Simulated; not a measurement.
# SrMn2As2 (P-3m1): equation of state, part 4 of 4

Aim: the bulk modulus of SrMn2As2 (P-3m1) from energies at several volumes around the relaxed one, with shape and atoms relaxed at each.

DFT r²SCAN, scalar-relativistic, plane waves, PAW. Earlier steps stand in the parts before.

## (5) At 1.040 of the relaxed volume

Input file input.yaml:

```yaml
crystal:
  lattice:
    - [4.3485569039, 0.0, 0.0]
    - [-2.1742784519, 3.7659607486, 0.0]
    - [0.0, 0.0, 7.3768612573]
  atoms:
    - { symbol: Sr, position: [0.0, 0.0, 5.0e-10] }
    - { symbol: Mn, position: [0.3333333333, 0.6666666667, 0.6168547285], spin: 4.51 }
    - { symbol: Mn, position: [0.6666666667, 0.3333333333, 0.3831452712], spin: -4.51 }
    - { symbol: As, position: [0.3333333333, 0.6666666667, 0.2718667937] }
    - { symbol: As, position: [0.6666666667, 0.3333333333, 0.7281332063] }
basis:
  ecutwfc: 500
  ecutrho_ratio: 4
kpoints:
  mp_grid: { grid: [10, 10, 6] }
hamiltonian:
  xc: r2scan
scf:
  occupations: { method: gaussian, width: 0.05 }
output:
  forces: true
  stress: true
  eigenvalues: true
  populations: true
magnetization:
  spin_polarized: true
relax:
  f_tol: 0.01
  max_steps: 40
  cell: { stress_tol: 0.1, fix: [volume] }
```

On the command line:

```
dft run input.yaml --threads 4 --pin off --max-ram 10240MiB --backend cpu --events-out ev --progress --plain --runs-dir out
```

The log of the run:

```text
Warning: RAYON_NUM_THREADS=4 ignored (pool sized by the plan → 4); use --threads N
Engine: dft, x86_64-unknown-linux-gnu
Pseudopotentials: kind: paw
Pseudopotential: Sr, paw, valence charge 10, recommended cutoff 500 eV (meta_gga), Sr.paw
Pseudopotential: Mn, paw, valence charge 15, recommended cutoff 500 eV (meta_gga), Mn.paw
Pseudopotential: As, paw, valence charge 15, recommended cutoff 500 eV (meta_gga), As.paw
Functional definition: r2SCAN
  parameter k0 = 0.174
  parameter k1 = 0.065
  parameter a1 = 4.9479
  exchange = r2scan_x(k0 = k0, k1 = k1, a1 = a1)
  correlation = r2scan_c
Crystal: 5 atoms, lattice volume = 120.807 Å³
Basis set: ecut = 500 eV, 3045 PW (Γ), exchange–correlation on 128×128×216 points (64 copies of the dense FFT grid, shifted against one another)
Bands: 48, of which v1, the nominal top of the filled ones, is band 35 counted from 1 (34 counted from 0)
Symmetry: 6 space group operations
Space group: P3m1 (ITA 156), of the structure as read, at distance tolerance 4.9e-5 Å
Magnetic group: BNS 164.87 (UNI 1317), of the structure as read, at distance tolerance 4.9e-5 Å
k-points: 72 of 600 (time reversal used)
Non-local potential: Sr, projectors of the file, l = 0: 3, l = 1: 2, l = 2: 2
Non-local potential: Mn, projectors of the file, l = 0: 3, l = 1: 2, l = 2: 3, l = 3: 1
Non-local potential: As, projectors of the file, l = 0: 2, l = 1: 2, l = 2: 3, l = 3: 1
PAW form: soft (Blöchl's): semilocal exchange-correlation on the pseudo side does not see the compensation charge
PAW frozen core: Sr, regenerated for the run's functional (the file was generated under x = pbe(κ = 0.804, μ = 0.2195149727645171), c = pbe(β = 0.06672455060314922))
PAW frozen core: Mn, regenerated for the run's functional (the file was generated under x = pbe(κ = 0.804, μ = 0.2195149727645171), c = pbe(β = 0.06672455060314922))
PAW frozen core: As, regenerated for the run's functional (the file was generated under x = pbe(κ = 0.804, μ = 0.2195149727645171), c = pbe(β = 0.06672455060314922))
PAW one-centre angular grid: Sr, 302 points (default); XC on 160 Gauss nodes
PAW one-centre angular grid: Mn, 590 points (default); XC on 160 Gauss nodes
PAW one-centre angular grid: As, 590 points (default); XC on 160 Gauss nodes
Initial density: superposition of atomic densities (chi_scale 0.1, normalization cell, long waves kept (reshape's long-wave potential 0.10 eV rms))
Starting moments: Σ|m| = 9.02 μB on 2 of 5 sites
Starting magnetic order: antiferromagnet; an inversion exchanges its spin sublattices: spin-degenerate at every k-point
Initial wavefunctions: pseudopotential atomic-orbital guess
Functional: x = r2scan, c = r2scan; τ floored in thin density (d = 2e-4 eV/Å³)
SCF iter   1: F=—  HF=-21096.446209 eV  |F-HF|=—  |Δ(HF+E_count)|=         —  Δρ=2.51e-2 (↑2.51e-2 ↓2.51e-2)  dr2=3.18e0  dr2_τ=1.91e-2  dr2_m=1.61e-1  M=-0.000 μB ∫|m|=9.288 μB  β_m=0.30  ethr=3.10e-3  ⟨swp⟩=7.4  Hψ=31849  notcnv=0  defer=29
Mixer restart at iter 1: flushing history
preconditioner: auto → Resta (q_TF=auto, 2.491 Å⁻¹)  ε∞=6.1  [insulator: Δε(μ)=0.176 eV  Ē_g=7.608 eV  σ=0.050 eV  W_gap=0.99  n_scr=34 (ndim 8)  ℏωp=17.2 eV  f_vac=0.000  D(μ)=0.01/eV (n_scr^D=0)  ε∞_Penn≈6.1]
spin=Collinear: Resta preconditioning applied to the charge; magnetization (m = ρ↑ − ρ↓) channel mixes plain (no charge-response kernel on spin).
SCF iter   2: F=—  HF=-21096.628247 eV  |F-HF|=—  |Δ(HF+E_count)|=   1.82e-1  Δρ=1.57e-2 (↑1.57e-2 ↓1.57e-2)  dr2=1.51e0  dr2_τ=7.31e-3  dr2_m=4.76e-2  M=-0.000 μB ∫|m|=9.297 μB  β_m=0.30  ethr=3.10e-3  ⟨swp⟩=2.0  Hψ=8954  notcnv=0  defer=978  κ⁻¹=1.0e0(r=1)
SCF iter   3: F=—  HF=-21096.838309 eV  |F-HF|=—  |Δ(HF+E_count)|=   2.10e-1  Δρ=5.55e-3 (↑5.55e-3 ↓5.55e-3)  dr2=1.65e-1  dr2_τ=1.13e-3  dr2_m=5.30e-3  M=0.000 μB ∫|m|=9.302 μB  β_m=0.30  ethr=2.15e-3  ⟨swp⟩=2.8  Hψ=9781  notcnv=0  defer=978  κ⁻¹=3.0e-2(r=2)
SCF iter   4: F=—  HF=-21096.874493 eV  |F-HF|=—  |Δ(HF+E_count)|=         —  Δρ=4.06e-3 (↑4.06e-3 ↓4.06e-3)  dr2=8.00e-2  dr2_τ=4.15e-4  dr2_m=5.98e-3  M=0.000 μB ∫|m|=9.291 μB  β_m=0.30  ethr=2.36e-4  ⟨swp⟩=2.3  Hψ=9024  notcnv=0  defer=960
Mixer restart at iter 4: flushing history
SCF iter   5: F=—  HF=-21096.883218 eV  |F-HF|=—  |Δ(HF+E_count)|=   8.73e-3  Δρ=3.21e-3 (↑3.21e-3 ↓3.21e-3)  dr2=5.44e-2  dr2_τ=2.38e-4  dr2_m=3.37e-3  M=0.000 μB ∫|m|=9.295 μB  β_m=0.30  ethr=1.14e-4  ⟨swp⟩=2.0  Hψ=7810  notcnv=0  defer=960  κ⁻¹=1.0e0(r=1)
SCF iter   6: F=—  HF=-21096.895588 eV  |F-HF|=—  |Δ(HF+E_count)|=   1.24e-2  Δρ=7.08e-4 (↑7.08e-4 ↓7.08e-4)  dr2=3.02e-3  dr2_τ=3.82e-5  dr2_m=1.00e-4  M=0.000 μB ∫|m|=9.309 μB  β_m=0.30  ethr=7.77e-5  ⟨swp⟩=2.0  Hψ=9826  notcnv=0  defer=960  κ⁻¹=1.9e-3(r=2)
SCF iter   7: F=—  HF=-21096.896470 eV  |F-HF|=—  |Δ(HF+E_count)|=   8.82e-4  Δρ=5.16e-4 (↑5.16e-4 ↓5.16e-4)  dr2=1.76e-3  dr2_τ=1.62e-5  dr2_m=2.41e-5  M=0.000 μB ∫|m|=9.310 μB  β_m=0.30  ethr=4.31e-6  ⟨swp⟩=1.8  Hψ=7092  notcnv=0  defer=960  κ⁻¹=6.4e-4(r=3)
SCF iter   8: F=—  HF=-21096.897285 eV  |F-HF|=—  |Δ(HF+E_count)|=   8.15e-4  Δρ=2.09e-4 (↑2.09e-4 ↓2.09e-4)  dr2=1.30e-4  dr2_τ=1.69e-5  dr2_m=1.50e-5  M=0.000 μB ∫|m|=9.313 μB  β_m=0.30  ethr=2.51e-6  ⟨swp⟩=2.0  Hψ=8554  notcnv=0  defer=960  κ⁻¹=3.6e-4(r=4)
SCF iter   9: F=—  HF=-21096.897372 eV  |F-HF|=—  |Δ(HF+E_count)|=   8.74e-5  Δρ=1.21e-4 (↑1.21e-4 ↓1.21e-4)  dr2=4.11e-5  dr2_τ=4.94e-7  dr2_m=4.41e-6  M=0.000 μB ∫|m|=9.313 μB  β_m=0.30  ethr=1.86e-7  ⟨swp⟩=2.0  Hψ=8548  notcnv=0  defer=972  κ⁻¹=2.0e-4(r=5)
SCF iter  10: F=—  HF=-21096.897405 eV  |F-HF|=—  |Δ(HF+E_count)|=   3.26e-5  Δρ=6.46e-5 (↑6.46e-5 ↓6.46e-5)  dr2=1.70e-5  dr2_τ=9.44e-7  dr2_m=7.34e-7  M=0.000 μB ∫|m|=9.312 μB  β_m=0.30  ethr=5.88e-8  ⟨swp⟩=2.0  Hψ=8518  notcnv=0  defer=972  κ⁻¹=3.7e-5(r=6)
SCF iter  11: F=—  HF=-21096.897422 eV  |F-HF|=—  |Δ(HF+E_count)|=   1.74e-5  Δρ=2.23e-5 (↑2.23e-5 ↓2.23e-5)  dr2=1.62e-6  dr2_τ=6.84e-8  dr2_m=1.98e-7  M=0.000 μB ∫|m|=9.312 μB  β_m=0.30  ethr=2.43e-8  ⟨swp⟩=2.0  Hψ=8784  notcnv=0  defer=972  κ⁻¹=7.7e-7(r=7)
SCF iter  12: F=—  HF=-21096.897423 eV  |F-HF|=—  |Δ(HF+E_count)|=   8.88e-7  Δρ=5.76e-6 (↑5.76e-6 ↓5.75e-6)  dr2=8.65e-8  dr2_τ=1.17e-9  dr2_m=6.47e-9  M=0.000 μB ∫|m|=9.312 μB  β_m=0.30  ethr=2.32e-9  ⟨swp⟩=2.0  Hψ=11232  notcnv=0  defer=972  κ⁻¹=8.4e-8(r=8)
SCF iter  13: F=—  HF=-21096.897423 eV  |F-HF|=—  |Δ(HF+E_count)|=   5.09e-8  Δρ=3.72e-6 (↑3.72e-6 ↓3.72e-6)  dr2=4.80e-8  dr2_τ=4.60e-10  dr2_m=1.11e-9  M=0.000 μB ∫|m|=9.312 μB  β_m=0.30  ethr=1.24e-10  ⟨swp⟩=2.0  Hψ=10666  notcnv=0  defer=972  κ⁻¹=8.2e-8(r=8)
SCF iter  14: F=-21096.897423 eV  HF=-21096.897423 eV  |F-HF|=1.70e-8  |Δ(HF+E_count)|=   5.21e-8  Δρ=2.46e-6 (↑2.46e-6 ↓2.46e-6)  dr2=2.73e-8  dr2_τ=1.50e-10  dr2_m=1.54e-9  M=0.000 μB ∫|m|=9.312 μB  ethr=6.85e-11  ⟨swp⟩=10.1  Hψ=32436  notcnv=0
SCF 1 converged in 14 iterations: F = -21096.897423 eV  dr2 = 2.73e-8
relax step   1: F+E_penalty+E_count = -21096.89742313 eV  Δ(F+E_penalty+E_count) = +0.000e0 eV  max|allowed force component| = 3.945e-2 eV/Å  Δτ_max = 0.0000 Å  P = -2.066 GPa  Ω = 120.807 Å³  fix = [volume]  reactions: volume -2.066 GPa  (14 SCF iters, dr2 threshold 1.00e-7 eV, accepted)
[... 15 lines left out ...]
relax step   2: F+E_penalty+E_count = -21096.89760153 eV  Δ(F+E_penalty+E_count) = -1.784e-4 eV  max|allowed force component| = 6.294e-3 eV/Å  Δτ_max = 0.0051 Å  P = -2.033 GPa  Ω = 120.807 Å³  energy of the carried Pulay correction = +1.194e-17 eV  fix = [volume]  reactions: volume -2.033 GPa  (8 SCF iters, dr2 threshold 9.73e-8 eV, accepted)
[... 18 lines left out ...]
relax step   3: F+E_penalty+E_count = -21096.89760123 eV  Δ(F+E_penalty+E_count) = +2.918e-7 eV  max|allowed force component| = 6.325e-3 eV/Å  Δτ_max = 0.0000 Å  P = -2.033 GPa  Ω = 120.807 Å³  fix = [volume]  reactions: volume -2.033 GPa  stress off target by 2.58e-2 GPa on what of the cell is left free  SCF on the basis re-selected at this cell (its energy is not comparable with the rows above)  (12 SCF iters)
basis re-selected at this cell: Δ(F+E_penalty+E_count) = +2.918e-7 eV, ΔP = -0.000 GPa vs the last step (what re-selecting the basis moved, of the pressure what is left beyond the Pulay correction that the steps carried, after the strain that the cell walked since its last selection, with what the two solves' SCF thresholds leave and, on support functions, any second-order correction that the steps lacked; it is no measure of the basis error at this ecutwfc). This SCF's stress stands 2.58e-2 GPa from its target on what of the cell is left free (relax.cell.stress_tol is 1.00e-1 GPa) and its largest allowed force component is 6.32e-3 eV/Å (relax.f_tol is 1.00e-2 eV/Å): within both
SCF converged after 12 iterations
Stability not checked: this state was not tested for a lower state beside it, because the mixer in use, unlike msr1, does not test its closes by its own steps (another_mixer; see scf.mixing.algorithm and scf.lower_state_search)
Magnetization: 0.0000 μB (35.0000 up, 35.0000 down)
Absolute magnetization: 9.3103 μB (∫|ρ↑−ρ↓|, with the PAW one-centre terms)
Spin contamination: 4.7297 ħ² per cell (⟨S²⟩ above its minimum at these occupations)
Per-site moments (μB) at R_I (Å): [(6.318721086604459e-10, 1.326824284536498), (4.1276833357940825, 1.0476581994039302), (-4.127683337661309, 1.0476582000216228), (0.004020391308874551, 1.0476581994039302), (-0.004020393027775907, 1.0476582000216228)]
Free energy (F): -21096.897601 eV
Harris-Foulkes:  -21096.897601 eV  (|F-HF|=5.09e-11)
Internal energy: -21096.897601 eV  (E = F + TS)
E sigma→0 (E₀):  -21096.897601 eV
Fermi energy:    9.625741 eV
--- Per-component energies (eV) ---
  E_band       = -1281.591751
  E_kinetic    = 1049.712746
  E_local      = -10122.285450  (includes V_loc(G=0)·N_el)
  E_nonlocal   = -633.881406
  E_hartree    = 4649.198097
  E_xc         = -527.089550
  E_vxc        = -662.276529  (∫ρ·V_xc dr)
  E_paw        = -9044.845261  (= ΣΔE_a)
  E_vpaw       = -250.983041  (= ΣTr[D̂ρ^β])
  E_aug_tail   = -0.000022  (compensation charges beyond the density's cutoff)
  E_vtau       = 39.725180  (kinetic-family band-sum trace: ∫τ·v_τ [+ j·A + Jᵃ·Aᵃ] dr)
  E_ewald      = -6464.079817
  E_core_change = -3.626938  (= ΣΔE_core)
  E_smearing   = -0.000000  (= −TS)
  E_closure    = -0.000000  (closes the sum)
  Σ components = -21096.897601   (vs F -21096.897601, Δ=0.00e0)
--- Forces (eV/Å), atoms counted from 1 ---
  atom   1  Sr     0.00000000     0.00000000     0.00000002
  atom   2  Mn     0.00000000    -0.00000000    -0.00632488
  atom   3  Mn     0.00000000     0.00000000     0.00632487
  atom   4  As     0.00000000    -0.00000000    -0.00476764
  atom   5  As     0.00000000     0.00000000     0.00476762
  max |Σ_I F_I| component: 5.84e-9 eV/Å
--- Stress (GPa, compression-positive) ---
       -2.020045      -0.000000      -0.000000
       -0.000000      -2.020045      -0.000000
       -0.000000      -0.000000      -2.058703
  P = ⅓ Tr σ = -2.0329 GPa (-20.329 kbar)
--- Band table (eV; the first three rows and the last of 144) ---
  k-point 0 ↑: bands = ["-76.0712", "-70.2234", "-43.5811", "-43.5811", "-43.4850", "-37.7639", "-37.6962", "-37.6962", "-27.4857", "-26.2063", "-26.2058", "-26.2058", "-26.2022", "-26.2022", "-26.1922", "-26.1906", "-26.1906", "-26.1895", "-26.1895", "-8.9421", "-8.8476", "-8.8476", "-2.4590", "-1.5083", "4.7000", "5.0512", "5.0512", "5.4269", "5.6351", "5.6351", "7.4235", "7.4235", "8.5660", "9.3716", "9.3716", "10.7638", "10.9060", "10.9060", "11.4841", "12.2976", "12.4621", "12.4621", "12.9771", "13.0190", "13.0190", "13.8952", "13.8952", "15.4770"]
[... 3 lines left out ...]
--- Relaxed structure (2 steps of the walk, 2 accepted, 1 SCFs on fresh bases) ---
  F+E_penalty+E_count = -21096.89760123 eV   max|allowed force component| = 6.325e-3 eV/Å   (the final SCF, on the basis selected at the relaxed cell)
  cell:  # Å, volume = 120.8071 Å³
    - [4.348276708565827, -2.8865654509755418e-11, -2.3010061394785638e-20]
    - [-2.174138354257915, 3.7657180923166234, 8.658273881291e-21]
    - [-3.903410583836604e-20, -5.576300834400369e-21, 7.377811992005374]
  atoms:
    - { symbol: Sr, position: [1.5459733526781042e-25, 3.6842640634412507e-26, -5.164732231672246e-10] }
    - { symbol: Mn, position: [0.33333333333333337, 0.6666666666666666, 0.6168035144361749] }
    - { symbol: Mn, position: [0.6666666666666667, 0.3333333333333334, 0.3831964858205794] }
    - { symbol: As, position: [0.33333333333333337, 0.6666666666666666, 0.2725581669195195] }
    - { symbol: As, position: [0.6666666666666667, 0.3333333333333334, 0.7274418335401995] }
--- Löwdin populations: 5 sites ---
  site symbol       q [e]    m [muB]
     0     Sr      8.4207     0.0000
     1     Mn     14.0469     4.4564
     2     Mn     14.0469    -4.4564
     3     As     16.4563    -0.0315
     4     As     16.4563     0.0315
  spilling = 0.008183 (of n_electrons = 70.000000)
```

Wall time 81 s (4 threads of Intel Xeon 6975P-C (Granite Rapids), shared host); peak memory 1.3 GiB.

Step by step:

| step | energy from step 1 (meV/atom) | largest force component (eV/Å) | pressure (GPa) | volume (Å³/atom) |
| --- | --- | --- | --- | --- |
| 1 | 0.0 | 0.039 | -2.07 | 24.161 |
| 2 | 0.0 | 0.006 | -2.03 | 24.161 |
| 3 | 0.0 | 0.006 | -2.03 | 24.161 |

Step 1 is the start. Step 3 repeats the geometry before it on a plane-wave basis chosen anew for the final cell, which leaves the energy as it was.

This gives: volume 24.161 Å³/atom, pressure -2.03 GPa, gap on the mesh 0.51 eV, moments in the atoms' spheres Mn 4.13, -4.13 μB.

## (6) Energy and pressure against volume

Energies have the smearing extrapolated to zero and count from the lowest point.

| volume (Å³/atom) | energy (meV/atom) | pressure (GPa) | gap (eV) | moment of atom 2 (μB) |
| --- | --- | --- | --- | --- |
| 22.303 | 6.85 | 2.45 | 0.30 | 4.01 |
| 22.767 | 1.64 | 1.16 | 0.36 | 4.04 |
| 23.232 | 0.00 | -0.01 | 0.41 | 4.07 |
| 23.697 | 1.61 | -1.07 | 0.46 | 4.10 |
| 24.161 | 6.14 | -2.03 | 0.51 | 4.13 |

volume (Å³/atom), energy (meV/atom) and a bar:
```
    22.30        6.8 ##############################
    22.77        1.6 #######
    23.23        0.0 
    23.70        1.6 #######
    24.16        6.1 ###########################
```

## (7) Summary of results

The summary covers parts 1 to 4.

| quantity | value |
| --- | --- |
| V0 | 23.227 Å³/atom |
| B0 | 56 GPa |
| B0′ | 3.9 |
| scatter of the fit | 0.001 meV/atom |

In words: A third-order Birch–Murnaghan fit puts the minimum at 23.23 Å³/atom with a bulk modulus of 56 GPa. One per cent of compression takes about 0.56 GPa. The gap on the mesh opens from 0.30 to 0.51 eV as the cell expands over this range. The moment on atom 2 grows from 4.01 to 4.13 μB on expansion. These are values at 0 K without zero-point motion.
